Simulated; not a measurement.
**TeW2S3: one candidate of a structure search**

Aim: relax a trial structure of TeW2S3 and see where it ends.

Method: DFT PBE, scalar-relativistic, plane waves, PAW.

1 further run of the same task is left out (set aside as unsound or not needed).

**1. The system as given**

The structure is trigonal, space group R3m (No. 160). Conventional cell: a = 6.474 Å, b = 6.474 Å, c = 11.031 Å, α = 90.00°, β = 90.00°, γ = 120.00°. Te (site symmetry 3m) has 2 W at 2.13 to 2.25 Å as nearest neighbours. W (site symmetry 3m) has 1 Te at 2.13 Å and 3 S at 2.68 Å as nearest neighbours. W (site symmetry 3m) has 3 S at 2.19 Å and 1 Te at 2.25 Å as nearest neighbours. S (site symmetry m) is surrounded by 2 W at 2.19 to 2.68 Å.

Coordinates:

```xyz
6
Lattice="3.2372 1.8690 3.6771 -3.2372 1.8690 3.6771 0.0000 -3.7380 3.6771" Properties=species:S:1:pos:R:3 pbc="T T T"
Te    0.0000    0.0000    7.9324
W     0.0000    0.0000   10.0601
W     0.0000    0.0000    5.6823
S    -1.7107    0.9877    4.7305
S     0.0000   -1.9753    4.7305
S     1.7107    0.9877    4.7305
```

Recipe of the guess: random cell by space group and Wyckoff sites (R3m, No. 160). Lengths come from tabulated atomic sizes and are only a guess.

**2. Probe: one point on a coarse mesh**

The input, input.yaml:

```yaml
crystal:
  lattice:
    - [3.23723343, 1.86901759, 3.67713632]
    - [-3.23723343, 1.86901759, 3.67713632]
    - [0.0, -3.73803518, 3.67713632]
  atoms:
    - { symbol: Te, position: [0.7190741, 0.7190741, 0.7190741] }
    - { symbol: W, position: [0.91194832, 0.91194832, 0.91194832] }
    - { symbol: W, position: [0.51510137, 0.51510137, 0.51510137] }
    - { symbol: S, position: [0.25267605, 0.78111887, 0.25267605] }
    - { symbol: S, position: [0.25267605, 0.25267605, 0.78111887] }
    - { symbol: S, position: [0.78111887, 0.25267605, 0.25267605] }
basis:
  ecutwfc: 420
kpoints:
  mp_grid: { grid: [3, 3, 3] }
hamiltonian:
  xc: pbe
scf:
  occupations: { method: gaussian, width: 0.1 }
  lower_state_search: "off"
output:
  forces: true
  stress: true
  eigenvalues: true
```

Launch:

```sh
$ dft run input.yaml --threads 1 --pin off --max-ram 2560MiB --backend cpu --events-out ev --progress --plain --runs-dir out
```

The program printed, shortened:

```text
Warning: RAYON_NUM_THREADS=1 ignored (pool sized by the plan → 1); use --threads N
[...]
Pseudopotentials: kind: paw
Pseudopotential: Te, paw, valence charge 16, recommended cutoff 420 eV (normal), Te.paw
Pseudopotential: W, paw, valence charge 14, recommended cutoff 420 eV (normal), W.paw
Pseudopotential: S, paw, valence charge 6, recommended cutoff 420 eV (normal), S.paw
Functional definition: PBE
[...]
Crystal: 6 atoms, lattice volume = 133.490 Å³
Basis set: ecut = 420 eV, 2635 PW (Γ), exchange–correlation on 72×72×72 points (8 copies of the dense FFT grid, shifted against one another)
Bands: 38, of which v1, the nominal top of the filled ones, is band 31 counted from 1 (30 counted from 0)
Symmetry: 6 space group operations
[...]
SCF converged after 7 iterations
Free energy (F): -30447.955093 eV
[...]
E sigma→0 (E₀):  -30447.945258 eV
Entropy (-TS):   -0.019670 eV (-3.278 meV/atom)
Fermi energy:    10.095447 eV
[...]
--- Forces (eV/Å), atoms counted from 1 ---
  atom   1  Te    -0.00000000    -0.00000000    -3.90145135
  atom   2  W      0.00000000     0.00000000    15.50486368
  atom   3  W     -0.00000000     0.00000000    -9.31070052
  atom   4  S     -0.90568596     0.52289803    -0.76425488
  atom   5  S      0.00000000    -1.04579606    -0.76425488
  atom   6  S      0.90568596     0.52289803    -0.76425488
[...]
--- Stress (GPa, compression-positive) ---
        4.063094       0.000000       0.000000
        0.000000       4.063094       0.000000
        0.000000      -0.000000      48.229429
  P = ⅓ Tr σ = 18.7852 GPa (187.852 kbar)
--- Band table (eV; the first three rows and the last of 6) ---
[...]
```

It took 9.9 s on 1 thread of AMD EPYC (Zen 3), shared host; peak memory 0.37 GiB.

Read-out: pressure 18.8 GPa, largest force 15.50 eV/Å, gap on this mesh none (metal). A cheap, loose relaxation comes first.

**3. Rough relaxation on the coarse mesh**

Edit input.yaml of step 2 so:

```diff
@@ -25 +25,6 @@
   eigenvalues: true
+relax:
+  adjacent_minimum: "off"
+  f_tol: 0.04
+  max_steps: 70
+  cell: { stress_tol: 0.4 }
```

Launch:

```sh
$ dft run input.yaml --threads 1 --pin off --max-ram 2560MiB --backend cpu --events-out ev --progress --plain --runs-dir out
```

The program printed:

```text
Warning: RAYON_NUM_THREADS=1 ignored (pool sized by the plan → 1); use --threads N
Engine: dft, x86_64-unknown-linux-gnu
Pseudopotentials: kind: paw
Pseudopotential: Te, paw, valence charge 16, recommended cutoff 420 eV (normal), Te.paw
Pseudopotential: W, paw, valence charge 14, recommended cutoff 420 eV (normal), W.paw
Pseudopotential: S, paw, valence charge 6, recommended cutoff 420 eV (normal), S.paw
Functional definition: PBE
  parameter kappa = 0.804
  parameter beta = 0.06672455060314922
  exchange = pbe_x(kappa = kappa, mu = beta*pi^2/3)
  correlation = pbe_c(beta = beta)
Crystal: 6 atoms, lattice volume = 133.490 Å³
Basis set: ecut = 420 eV, 2635 PW (Γ), exchange–correlation on 72×72×72 points (8 copies of the dense FFT grid, shifted against one another)
Bands: 38, of which v1, the nominal top of the filled ones, is band 31 counted from 1 (30 counted from 0)
Symmetry: 6 space group operations
Space group: R3m (ITA 160), of the structure as read, at distance tolerance 5.1e-5 Å
k-points: 6 of 27 (time reversal used)
Non-local potential: Te, projectors of the file, l = 0: 2, l = 1: 2, l = 2: 2, l = 3: 2
Non-local potential: W, projectors of the file, l = 0: 3, l = 1: 2, l = 2: 2, l = 3: 1
Non-local potential: S, projectors of the file, l = 0: 2, l = 1: 2, l = 2: 2
PAW form: soft (Blöchl's): semilocal exchange-correlation on the pseudo side does not see the compensation charge
PAW one-centre angular grid: Te, 590 points (default); XC on 64 Gauss nodes
PAW one-centre angular grid: W, 590 points (default); XC on 64 Gauss nodes
PAW one-centre angular grid: S, 110 points (default); XC on 64 Gauss nodes
Initial density: superposition of atomic densities (neutral atoms: chi_scale 0, normalization atom), corrected by the library's trained network
Initial wavefunctions: pseudopotential atomic-orbital guess
Functional: x = pbe(κ = 0.804, μ = 0.2195149727645171), c = pbe(β = 0.06672455060314922)
SCF iter   1: F=—  HF=-30447.958974 eV  |F-HF|=—  |Δ(HF+E_count)|=         —  Δρ=7.28e-3  dr2=4.89e-2  ethr=1.77e-3  ⟨swp⟩=6.8  Hψ=1020  notcnv=0
preconditioner: auto → LDOS  [insulator: Δε(μ)=0.125 eV  Ē_g=6.924 eV  σ=0.100 eV  W_gap=0.62  n_scr=26 (ndim 8)  ℏωp=19.3 eV  f_vac=0.031  D(μ)=3.64/eV (n_scr^D=20)  ε∞_Penn≈8.8  β→1.0]
SCF iter   2: F=—  HF=-30447.961043 eV  |F-HF|=—  |Δ(HF+E_count)|=   2.07e-3  Δρ=3.67e-3  dr2=1.89e-2  ethr=7.88e-5  ⟨swp⟩=2.2  Hψ=483  notcnv=0  defer=3
SCF iter   3: F=—  HF=-30447.954926 eV  |F-HF|=—  |Δ(HF+E_count)|=   6.12e-3  Δρ=7.07e-4  dr2=9.54e-4  ethr=3.05e-5  ⟨swp⟩=2.0  Hψ=396  notcnv=0  defer=3
SCF iter   4: F=—  HF=-30447.954812 eV  |F-HF|=—  |Δ(HF+E_count)|=   1.13e-4  Δρ=2.41e-4  dr2=1.18e-4  ethr=1.54e-6  ⟨swp⟩=2.0  Hψ=392  notcnv=0  defer=3
SCF iter   5: F=—  HF=-30447.954801 eV  |F-HF|=—  |Δ(HF+E_count)|=   1.18e-5  Δρ=7.42e-5  dr2=6.97e-6  ethr=1.90e-7  ⟨swp⟩=2.0  Hψ=397  notcnv=0  defer=3
SCF iter   6: F=—  HF=-30447.955093 eV  |F-HF|=—  |Δ(HF+E_count)|=   2.93e-4  Δρ=2.91e-5  dr2=2.39e-6  ethr=1.12e-8  ⟨swp⟩=2.0  Hψ=397  notcnv=0  defer=3
SCF iter   7: F=-30447.955093 eV  HF=-30447.955093 eV  |F-HF|=6.22e-9  |Δ(HF+E_count)|=   3.03e-7  Δρ=7.35e-6  dr2=6.90e-8  ethr=1.61e-10  ⟨swp⟩=8.3  Hψ=1167  notcnv=0
SCF 1 converged in 7 iterations: F = -30447.955093 eV  dr2 = 6.90e-8
relax step   1: F+E_penalty+E_count = -30447.95509340 eV  Δ(F+E_penalty+E_count) = +0.000e0 eV  max|allowed force component| = 1.550e1 eV/Å  Δτ_max = 0.0000 Å  P = +18.785 GPa  Ω = 133.490 Å³  (7 SCF iters, dr2 threshold 1.00e-7 eV, accepted)
Crystal: 6 atoms, lattice volume = 137.200 Å³
Basis set: ecut = 420 eV, 2653 PW (Γ), exchange–correlation on 72×72×72 points (8 copies of the dense FFT grid, shifted against one another)
Initial density: handed on by an earlier stage of this run
Initial wavefunctions: those handed on with the density
iter 1 solved again at ethr=9.67e-4 eV; its pass at ethr=3.10e-3 eV (dr2=6.00e-1 eV) is discarded
SCF iter   1: F=—  HF=-30451.388465 eV  |F-HF|=—  |Δ(HF+E_count)|=         —  Δρ=1.81e-2  dr2=6.00e-1  ethr=9.67e-4  ⟨swp⟩=1.0  Hψ=1305  notcnv=0
preconditioner: auto → LDOS  [insulator: Δε(μ)=0.223 eV  Ē_g=6.954 eV  σ=0.100 eV  W_gap=0.86  n_scr=26 (ndim 8)  ℏωp=19.0 eV  f_vac=0.032  D(μ)=2.29/eV (n_scr^D=14)  ε∞_Penn≈8.5  β→1.0]
SCF iter   2: F=—  HF=-30451.430356 eV  |F-HF|=—  |Δ(HF+E_count)|=   4.19e-2  Δρ=1.67e-2  dr2=8.48e-1  ethr=9.67e-4  ⟨swp⟩=3.2  Hψ=484  notcnv=0
SCF iter   3: F=—  HF=-30451.257510 eV  |F-HF|=—  |Δ(HF+E_count)|=   1.73e-1  Δρ=2.23e-3  dr2=1.08e-2  ethr=9.67e-4  ⟨swp⟩=3.0  Hψ=464  notcnv=0  defer=7
SCF iter   4: F=—  HF=-30451.256670 eV  |F-HF|=—  |Δ(HF+E_count)|=   8.40e-4  Δρ=7.49e-4  dr2=1.93e-3  ethr=1.75e-5  ⟨swp⟩=2.0  Hψ=306  notcnv=0  defer=7
SCF iter   5: F=—  HF=-30451.256537 eV  |F-HF|=—  |Δ(HF+E_count)|=   1.34e-4  Δρ=1.90e-4  dr2=4.28e-5  ethr=3.12e-6  ⟨swp⟩=2.0  Hψ=280  notcnv=0  defer=7
SCF iter   6: F=—  HF=-30451.256837 eV  |F-HF|=—  |Δ(HF+E_count)|=   3.01e-4  Δρ=6.49e-5  dr2=6.05e-6  ethr=6.91e-8  ⟨swp⟩=2.0  Hψ=362  notcnv=0  defer=7
SCF iter   7: F=-30451.256840 eV  HF=-30451.256840 eV  |F-HF|=3.13e-7  |Δ(HF+E_count)|=   2.84e-6  Δρ=2.05e-5  dr2=5.44e-7  ethr=9.68e-10  ⟨swp⟩=9.3  Hψ=1233  notcnv=0
SCF 2 converged in 7 iterations: F = -30451.256840 eV  dr2 = 5.44e-7
relax step   2: F+E_penalty+E_count = -30451.25684027 eV  Δ(F+E_penalty+E_count) = -3.302e0 eV  max|allowed force component| = 5.734e0 eV/Å  Δτ_max = 0.1991 Å  P = +5.920 GPa  Ω = 137.200 Å³  energy of the carried Pulay correction = -6.679e-4 eV  (7 SCF iters, dr2 threshold 6.00e-7 eV, accepted)
Crystal: 6 atoms, lattice volume = 138.632 Å³
Basis set: ecut = 420 eV, 2677 PW (Γ), exchange–correlation on 72×72×72 points (8 copies of the dense FFT grid, shifted against one another)
iter 1 solved again at ethr=1.28e-3 eV; its pass at ethr=3.10e-3 eV (dr2=7.91e-1 eV) is discarded
SCF iter   1: F=—  HF=-30452.676460 eV  |F-HF|=—  |Δ(HF+E_count)|=         —  Δρ=1.66e-2  dr2=8.04e-1  ethr=1.28e-3  ⟨swp⟩=1.0  Hψ=1137  notcnv=0
preconditioner: auto → LDOS  [metal: Δε(μ)=0.160 eV  Ē_g=7.001 eV  σ=0.100 eV  W_gap=0.50  n_scr=26 (ndim 8)  ℏωp=18.9 eV  f_vac=0.032  D(μ)=3.18/eV (n_scr^D=20)  β→1.0]
SCF iter   2: F=—  HF=-30452.693067 eV  |F-HF|=—  |Δ(HF+E_count)|=   1.66e-2  Δρ=1.31e-2  dr2=7.54e-1  ethr=1.28e-3  ⟨swp⟩=3.0  Hψ=454  notcnv=0
SCF iter   3: F=—  HF=-30452.562939 eV  |F-HF|=—  |Δ(HF+E_count)|=   1.30e-1  Δρ=1.57e-3  dr2=3.85e-3  ethr=1.22e-3  ⟨swp⟩=2.7  Hψ=383  notcnv=0  defer=5
SCF iter   4: F=—  HF=-30452.562695 eV  |F-HF|=—  |Δ(HF+E_count)|=   2.44e-4  Δρ=4.97e-4  dr2=4.47e-4  ethr=6.20e-6  ⟨swp⟩=2.0  Hψ=415  notcnv=0  defer=5
SCF iter   5: F=—  HF=-30452.562357 eV  |F-HF|=—  |Δ(HF+E_count)|=   3.38e-4  Δρ=1.26e-4  dr2=2.90e-5  ethr=7.21e-7  ⟨swp⟩=2.2  Hψ=373  notcnv=0  defer=5
SCF iter   6: F=—  HF=-30452.562369 eV  |F-HF|=—  |Δ(HF+E_count)|=   1.23e-5  Δρ=4.10e-5  dr2=2.29e-6  ethr=4.68e-8  ⟨swp⟩=2.0  Hψ=351  notcnv=0  defer=5
SCF iter   7: F=-30452.562370 eV  HF=-30452.562370 eV  |F-HF|=5.74e-8  |Δ(HF+E_count)|=   1.34e-6  Δρ=1.27e-5  dr2=2.36e-7  ethr=9.68e-10  ⟨swp⟩=10.2  Hψ=1090  notcnv=0
SCF 3 converged in 7 iterations: F = -30452.562370 eV  dr2 = 2.36e-7
relax step   3: F+E_penalty+E_count = -30452.56237020 eV  Δ(F+E_penalty+E_count) = -1.306e0 eV  max|allowed force component| = 3.401e0 eV/Å  Δτ_max = 0.1945 Å  P = +2.752 GPa  Ω = 138.632 Å³  energy of the carried Pulay correction = -9.208e-4 eV  (7 SCF iters, dr2 threshold 6.00e-7 eV, accepted)
[... 12 lines left out ...]
relax step   4: F+E_penalty+E_count = -30453.59559387 eV  Δ(F+E_penalty+E_count) = -1.033e0 eV  max|allowed force component| = 7.920e-1 eV/Å  Δτ_max = 0.1936 Å  P = +5.235 GPa  Ω = 139.976 Å³  energy of the carried Pulay correction = -1.156e-3 eV  (7 SCF iters, dr2 threshold 6.00e-7 eV, accepted)
[... 12 lines left out ...]
relax step   5: F+E_penalty+E_count = -30454.28670445 eV  Δ(F+E_penalty+E_count) = -6.911e-1 eV  max|allowed force component| = 9.395e-1 eV/Å  Δτ_max = 0.1307 Å  P = +0.026 GPa  Ω = 150.135 Å³  energy of the carried Pulay correction = -2.860e-3 eV  (7 SCF iters, dr2 threshold 6.00e-7 eV, accepted)
[... 11 lines left out ...]
relax step   6: F+E_penalty+E_count = -30454.63983454 eV  Δ(F+E_penalty+E_count) = -3.531e-1 eV  max|allowed force component| = 2.338e-1 eV/Å  Δτ_max = 0.1772 Å  P = -1.793 GPa  Ω = 154.903 Å³  energy of the carried Pulay correction = -3.619e-3 eV  (6 SCF iters, dr2 threshold 6.00e-7 eV, accepted)
[... 11 lines left out ...]
relax step   7: F+E_penalty+E_count = -30454.68577896 eV  Δ(F+E_penalty+E_count) = -4.594e-2 eV  max|allowed force component| = 6.729e-2 eV/Å  Δτ_max = 0.0445 Å  P = -1.009 GPa  Ω = 153.595 Å³  energy of the carried Pulay correction = -3.413e-3 eV  (6 SCF iters, dr2 threshold 6.00e-7 eV, accepted)
[... 11 lines left out ...]
relax step   8: F+E_penalty+E_count = -30454.69860639 eV  Δ(F+E_penalty+E_count) = -1.283e-2 eV  max|allowed force component| = 2.444e-2 eV/Å  Δτ_max = 0.0393 Å  P = -0.010 GPa  Ω = 151.900 Å³  energy of the carried Pulay correction = -3.144e-3 eV  (6 SCF iters, dr2 threshold 6.00e-7 eV, accepted)
Initial wavefunctions: pseudopotential atomic-orbital guess (no wavefunctions were taken with the density)
iter 1 solved again at ethr=6.19e-8 eV; its pass at ethr=3.10e-3 eV (dr2=3.84e-5 eV) is discarded
SCF iter   1: F=—  HF=-30454.710850 eV  |F-HF|=—  |Δ(HF+E_count)|=         —  Δρ=3.71e-4  dr2=1.60e-5  ethr=6.19e-8  ⟨swp⟩=4.2  Hψ=1675  notcnv=0
preconditioner: auto → Kerker (q_TF=auto, 2.350 Å⁻¹)  [metal: Δε(μ)=0.056 eV  Ē_g=7.212 eV  σ=0.100 eV  W_gap=0.30  n_scr=26 (ndim 8)  ℏωp=18.1 eV  f_vac=0.000  D(μ)=8.07/eV (n_scr^D=80)]
SCF iter   2: F=—  HF=-30454.712119 eV  |F-HF|=—  |Δ(HF+E_count)|=   1.27e-3  Δρ=1.93e-4  dr2=4.48e-6  ethr=2.57e-8  ⟨swp⟩=2.0  Hψ=320  notcnv=0
SCF iter   3: F=—  HF=-30454.712631 eV  |F-HF|=—  |Δ(HF+E_count)|=   5.12e-4  Δρ=1.44e-5  dr2=1.43e-7  ethr=7.23e-9  ⟨swp⟩=2.0  Hψ=341  notcnv=0
SCF iter   4: F=—  HF=-30454.712632 eV  |F-HF|=—  |Δ(HF+E_count)|=   1.00e-6  Δρ=3.41e-6  dr2=4.14e-8  ethr=2.31e-10  ⟨swp⟩=2.0  Hψ=338  notcnv=0
SCF iter   5: F=—  HF=-30454.712632 eV  |F-HF|=—  |Δ(HF+E_count)|=   5.96e-8  Δρ=1.21e-6  dr2=5.16e-9  ethr=6.68e-11  ⟨swp⟩=2.2  Hψ=304  notcnv=0
SCF iter   6: F=-30454.712632 eV  HF=-30454.712632 eV  |F-HF|=5.82e-11  |Δ(HF+E_count)|=   4.21e-9  Δρ=2.95e-7  dr2=2.17e-10  ethr=6.19e-12  ⟨swp⟩=6.0  Hψ=909  notcnv=0
SCF 9 converged in 6 iterations: F = -30454.712632 eV  dr2 = 2.17e-10
relax step   9: F+E_penalty+E_count = -30454.71263180 eV  Δ(F+E_penalty+E_count) = -1.403e-2 eV  max|allowed force component| = 2.602e-2 eV/Å  Δτ_max = 0.0000 Å  P = +0.139 GPa  Ω = 151.900 Å³  stress off target by 2.66e-1 GPa  SCF on the basis re-selected at this cell (its energy is not comparable with the rows above)  (6 SCF iters)
basis re-selected at this cell: Δ(F+E_penalty+E_count) = -1.403e-2 eV, ΔP = +0.149 GPa vs the last step (what re-selecting the basis moved, of the pressure what is left beyond the Pulay correction that the steps carried, after the strain that the cell walked since its last selection, with what the two solves' SCF thresholds leave and, on support functions, any second-order correction that the steps lacked; it is no measure of the basis error at this ecutwfc). This SCF's stress stands 2.66e-1 GPa from its target on what of the cell is left free (relax.cell.stress_tol is 4.00e-1 GPa) and its largest allowed force component is 2.60e-2 eV/Å (relax.f_tol is 4.00e-2 eV/Å): within both
SCF converged after 6 iterations
Free energy (F): -30454.712632 eV
Harris-Foulkes:  -30454.712632 eV  (|F-HF|=5.82e-11)
Internal energy: -30454.672290 eV  (E = F + TS)
E sigma→0 (E₀):  -30454.692461 eV
Entropy (-TS):   -0.040342 eV (-6.724 meV/atom)
Fermi energy:    8.613351 eV
--- Per-component energies (eV) ---
  E_band       = -816.084892
  E_kinetic    = 1399.867308
  E_local      = -4592.499698  (includes V_loc(G=0)·N_el)
  E_nonlocal   = -221.030697
  E_hartree    = 2041.236807
  E_xc         = -944.301382
  E_vxc        = -837.093149  (∫ρ·V_xc dr)
  E_paw        = -23590.372914  (= ΣΔE_a)
  E_vpaw       = -647.801306  (= ΣTr[D̂ρ^β])
  E_aug_tail   = -0.000294  (compensation charges beyond the density's cutoff)
  E_ewald      = -4547.571422
  E_smearing   = -0.040342  (= −TS)
  E_closure    = -0.000000  (closes the sum)
  Σ components = -30454.712632   (vs F -30454.712632, Δ=0.00e0)
--- Forces (eV/Å), atoms counted from 1 ---
  atom   1  Te     0.00000000    -0.00000000     0.00627238
  atom   2  W      0.00000000    -0.00000000     0.02361166
  atom   3  W     -0.00000000     0.00000000    -0.02601897
  atom   4  S      0.00106599    -0.00061545    -0.00129042
  atom   5  S      0.00000000     0.00123090    -0.00129042
  atom   6  S     -0.00106599    -0.00061545    -0.00129042
  max |Σ_I F_I| component: 6.18e-6 eV/Å
--- Stress (GPa, compression-positive) ---
        0.265652      -0.000000       0.000000
       -0.000000       0.265652      -0.000000
        0.000000      -0.000000      -0.114954
  P = ⅓ Tr σ = 0.1388 GPa (1.388 kbar)
--- Band table (eV; the first three rows and the last of 6) ---
  k-point 0: bands = ["-66.1042", "-66.1029", "-30.4827", "-30.4827", "-30.4697", "-30.4697", "-30.4262", "-30.3627", "-28.6720", "-28.6720", "-28.6430", "-28.6430", "-28.6356", "-5.7803", "-4.7177", "-4.7177", "-2.7845", "1.7966", "2.9302", "2.9302", "3.1889", "3.1889", "4.0278", "5.7684", "5.7684", "5.9439", "6.0759", "7.1009", "7.1009", "7.3146", "7.3146", "7.4203", "7.4203", "7.5273", "10.7090", "10.7090", "11.5520", "12.7157"]
  k-point 1: bands = ["-66.1041", "-66.1029", "-30.4809", "-30.4804", "-30.4723", "-30.4715", "-30.4248", "-30.3641", "-28.6720", "-28.6720", "-28.6430", "-28.6429", "-28.6356", "-5.5318", "-4.9545", "-4.7232", "-2.8965", "2.1009", "2.7858", "3.0675", "3.4889", "3.5687", "3.9748", "4.6593", "5.0173", "5.6243", "5.6586", "6.4450", "6.8392", "7.6306", "7.8201", "8.6723", "8.7481", "8.8080", "10.2026", "10.4419", "10.9243", "11.1120"]
  k-point 2: bands = ["-66.1041", "-66.1029", "-30.4817", "-30.4784", "-30.4742", "-30.4709", "-30.4243", "-30.3647", "-28.6720", "-28.6720", "-28.6430", "-28.6430", "-28.6357", "-5.4114", "-4.9056", "-4.8426", "-2.9673", "2.1967", "2.7588", "3.1072", "3.6387", "3.7069", "3.9686", "4.3545", "4.7551", "5.1646", "5.7103", "6.1957", "6.4302", "7.7217", "8.6356", "8.9052", "9.1758", "9.5160", "10.0075", "10.1258", "10.2775", "11.3793"]
  k-point 5: bands = ["-66.1041", "-66.1029", "-30.4824", "-30.4797", "-30.4730", "-30.4702", "-30.4251", "-30.3639", "-28.6720", "-28.6720", "-28.6430", "-28.6430", "-28.6358", "-5.2339", "-5.0416", "-4.8458", "-2.9669", "1.8713", "2.9007", "3.0616", "3.7015", "3.7508", "3.9662", "4.1417", "4.6598", "4.9471", "5.8964", "6.3802", "7.2584", "7.5771", "7.7458", "8.7402", "9.1158", "9.1743", "10.5912", "10.7796", "10.8241", "11.8297"]
--- Relaxed structure (8 steps of the walk, 8 accepted, 1 SCFs on fresh bases) ---
  F+E_penalty+E_count = -30454.71263180 eV   max|allowed force component| = 2.602e-2 eV/Å   (the final SCF, on the basis selected at the relaxed cell)
  cell:  # Å, volume = 151.9002 Å³
    - [3.6739085101428564, 2.121132067309035, 3.248711577863082]
    - [-3.6739085101428564, 2.121132067309035, 3.248711577863082]
    - [2.5013130439467143e-18, -4.24226413461807, 3.248711577863082]
  atoms:
    - { symbol: Te, position: [0.738638162112784, 0.738638162112784, 0.738638162112784] }
    - { symbol: W, position: [1.0006921368483257, 1.0006921368483257, 1.0006921368483257] }
    - { symbol: W, position: [0.4765240107001365, 0.4765240107001365, 0.4765240107001365] }
    - { symbol: S, position: [0.2388422403899469, 0.7390559695588608, 0.2388422403899467] }
    - { symbol: S, position: [0.23884224038994673, 0.23884224038994673, 0.7390559695588608] }
    - { symbol: S, position: [0.7390559695588608, 0.2388422403899469, 0.2388422403899467] }
```

Wall time 74 s (1 thread of AMD EPYC (Zen 3), shared host); peak memory 0.4 GiB.

Step by step:

| step | E - E(step 1) (eV/cell) | largest force component (eV/Å) | pressure (GPa) | volume (Å³) |
| --- | --- | --- | --- | --- |
| 1 | 0.0000 | 15.5049 | 18.79 | 133.49 |
| 2 | -3.3017 | 5.7336 | 5.92 | 137.20 |
| 3 | -4.6073 | 3.4008 | 2.75 | 138.63 |
| 4 | -5.6405 | 0.7920 | 5.24 | 139.98 |
| 5 | -6.3316 | 0.9395 | 0.03 | 150.13 |
| 6 | -6.6847 | 0.2338 | -1.79 | 154.90 |
| 7 | -6.7307 | 0.0673 | -1.01 | 153.59 |
| 8 | -6.7435 | 0.0244 | -0.01 | 151.90 |
| 9 | -6.7575 | 0.0260 | 0.14 | 151.90 |

Step 1 is the start. Step 9 repeats the geometry before it on a plane-wave basis chosen anew for that cell, so its energy need not be comparable with the rows above.

Lengths and angles in the start's conventional setting:

|  | before | after | change |
| --- | --- | --- | --- |
| a (Å) | 6.474 | 7.348 | +13.5 % |
| b (Å) | 6.474 | 7.348 | +13.5 % |
| c (Å) | 11.031 | 9.746 | -11.7 % |
| volume (Å³/atom) | 22.25 | 25.32 | +13.8 % |
| shortest distance (Å) | 2.128 | 2.232 | +4.9 % |
| space group (0.01 Å) | R3m | R-3m | changed |

Forces and stress were held to the start's 6 operations: a distortion of lower symmetry was not tested.

[end of part 1 of 3]
